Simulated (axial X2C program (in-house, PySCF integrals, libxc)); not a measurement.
**A two-component session on SrMg: properties at the nuclei**

Wanted for SrMg: properties at the nuclei, at the two-component level.

The runs use an in-house X2C program for linear molecules on PySCF integrals; two-component X2C with atomic mean-field terms, Sr dyall-cv3z, Mg dyall-cv3z.

All values are calculated.

### Step 1. The job

task.json reads:

```json
{"zs": [38, 12], "q": 0, "bas": ["dyall-cv3z", "dyall-cv3z"], "r0": 3.24, "levels": ["PBE0", "HF", "PBE50", "PBE", "LDA"], "nst": 3}
```

Keys: zs atomic numbers; q charge; bas basis sets; r0 starting distance in Å; levels methods (HF also brings MP2); nst determinants followed.

On the command line:

```
> python soeom.py task.json out
```

Nuclei are Gaussian, cores are contracted, and the Gaunt term is on.

### Step 2. Expectation values, lowest determinant

R = 4.086 Å. State: Ω = 0 (closed shell).

Output of the PBE0 run:

```text
two-component X2C + atomic mean field  PBE0
basis functions 217  fitting functions 991  grid points 5088
iter        total energy     max residual
   1      -3378.063183201     6.22e-05
   2      -3378.063183202     5.07e-06
converged
one-electron -4792.23229137  Coulomb 1478.38233279  exact exchange -29.97746768  xc functional -91.93985805  nuclear repulsion 59.05648756  atomic mean-field constant -1.35238646
```

The highest occupied spinor is 70% Sr s, 14% Mg p, 10% Mg s.

```tsv
level	qzz Sr (a.u.)	qzz Mg (a.u.)	μ (D)
PBE0	-0.20	-0.08	-0.19
HF	-0.14	-0.04	0.68
PBE50	-0.17	-0.07	-0.05
PBE	-0.22	-0.09	-0.34
LDA	-0.21	-0.09	-0.33
```

Eeff is the effective electric field on the electron dipole moment in this Ω state and Ws the scalar–pseudoscalar constant (defined with the proton number Z and per Ω); A∥ is the parallel hyperfine constant, which follows by multiplying with the nuclear g factor gI = μI/(I μN); qzz is the electric field gradient, eQq0 = 234.96 MHz × Q/barn × qzz; μ is positive if Mg is the positive end. The operators were transformed with the bare-nucleus X2C matrices.

### Step 3. Expectation values, a higher determinant

R = 4.086 Å. State: Ω = 1 (unpaired: 2 × ω = 1/2), 1.25 eV above the lowest in the PBE0 search for states (made at or near this distance, with looser thresholds).

Output of the PBE0 run:

```text
two-component X2C + atomic mean field  PBE0
basis functions 217  fitting functions 991  grid points 5088
iter        total energy     max residual
   1      -3378.017379773     7.99e-05
   2      -3378.017379779     7.89e-06
converged
one-electron -4791.47942549  Coulomb 1477.69904819  exact exchange -29.98708780  xc functional -91.95401579  nuclear repulsion 59.05648756  atomic mean-field constant -1.35238646
```

The highest occupied spinor is 49% Mg p, 34% Sr p, 9% Sr d.

```tsv
level	Eeff magnitude (GV/cm)	Ws magnitude Sr (kHz)	A∥/gI Sr (MHz)	qzz Sr (a.u.)	A∥/gI Mg (MHz)	qzz Mg (a.u.)	μ (D)
PBE0	1.13	0.503	1270	-1.46	143	-0.35	-4.53
HF	0.847	0.396	1280	-1.78	88.9	-0.35	-3.65
PBE50	1.12	0.508	1320	-1.62	125	-0.35	-4.29
PBE	1.16	0.509	1200	-1.04	132	-0.35	-5.44
LDA	1.19	0.52	1320	-0.98	159	-0.34	-5.48
```

### Step 4. Expectation values, a higher determinant

R = 4.086 Å. State: Ω = 2 (unpaired: ω = 1/2, ω = 3/2), 1.37 eV above the lowest in the PBE0 search for states (made at or near this distance, with looser thresholds).

Output of the PBE0 run:

```text
two-component X2C + atomic mean field  PBE0
basis functions 217  fitting functions 991  grid points 5088
iter        total energy     max residual
   1      -3378.012948775     6.54e-05
   2      -3378.012948876     4.95e-05
   3      -3378.012949001     6.72e-05
   4      -3378.012949038     1.55e-05
   5      -3378.012949046     1.34e-05
   6      -3378.012949056     1.53e-05
   7      -3378.012949062     9.29e-06
converged
one-electron -4791.20061592  Coulomb 1477.39392937  exact exchange -29.97901106  xc functional -91.93135255  nuclear repulsion 59.05648756  atomic mean-field constant -1.35238646
```

The highest occupied spinor is 56% Sr p, 31% Mg p, 12% Sr d.

```tsv
level	Eeff magnitude (GV/cm)	Ws magnitude Sr (kHz)	A∥/gI Sr (MHz)	qzz Sr (a.u.)	A∥/gI Mg (MHz)	qzz Mg (a.u.)	μ (D)
PBE0	1.03	0.226	726	0.19	38.7	0.04	-3.16
HF	0.596	0.146	723	0.55	40.3	-0.06	0.95
PBE50	0.887	0.198	744	0.34	34.8	0.02	-2.20
PBE	1.08	0.236	672	-0.16	45.4	0.06	-4.35
LDA	1.11	0.239	736	-0.22	51.2	0.06	-4.45
```

### Step 5. Results

```
                                  quantity                               value
                              lowest state                Ω = 0 (closed shell)
                       qzz Sr (a.u.), PBE0                               -0.20
                       qzz Mg (a.u.), PBE0                               -0.08
                               μ (D), PBE0                               -0.19
                              higher state       Ω = 1 (unpaired: 2 × ω = 1/2)
Eeff magnitude (GV/cm), PBE0, higher state                                1.13
 Ws magnitude Sr (kHz), PBE0, higher state                               0.503
        A∥/gI Sr (MHz), PBE0, higher state                                1270
         qzz Sr (a.u.), PBE0, higher state                               -1.46
                              higher state  Ω = 2 (unpaired: ω = 1/2, ω = 3/2)
Eeff magnitude (GV/cm), PBE0, higher state                                1.03
 Ws magnitude Sr (kHz), PBE0, higher state                               0.226
        A∥/gI Sr (MHz), PBE0, higher state                                 726
         qzz Sr (a.u.), PBE0, higher state                                0.19
```

The expectation values come from single determinants. Eeff is the effective electric field on the electron dipole moment in this Ω state and Ws the scalar–pseudoscalar constant (defined with the proton number Z and per Ω); A∥ is the parallel hyperfine constant, which follows by multiplying with the nuclear g factor gI = μI/(I μN); qzz is the electric field gradient, eQq0 = 234.96 MHz × Q/barn × qzz; μ is positive if Mg is the positive end. The operators were transformed with the bare-nucleus X2C matrices.

Timing: 3 timed runs behind this (inputs of 2 atoms) took 2 to 4.4 s of wall time each, on one thread of Arm Neoverse V2. The hosts were shared with other jobs.
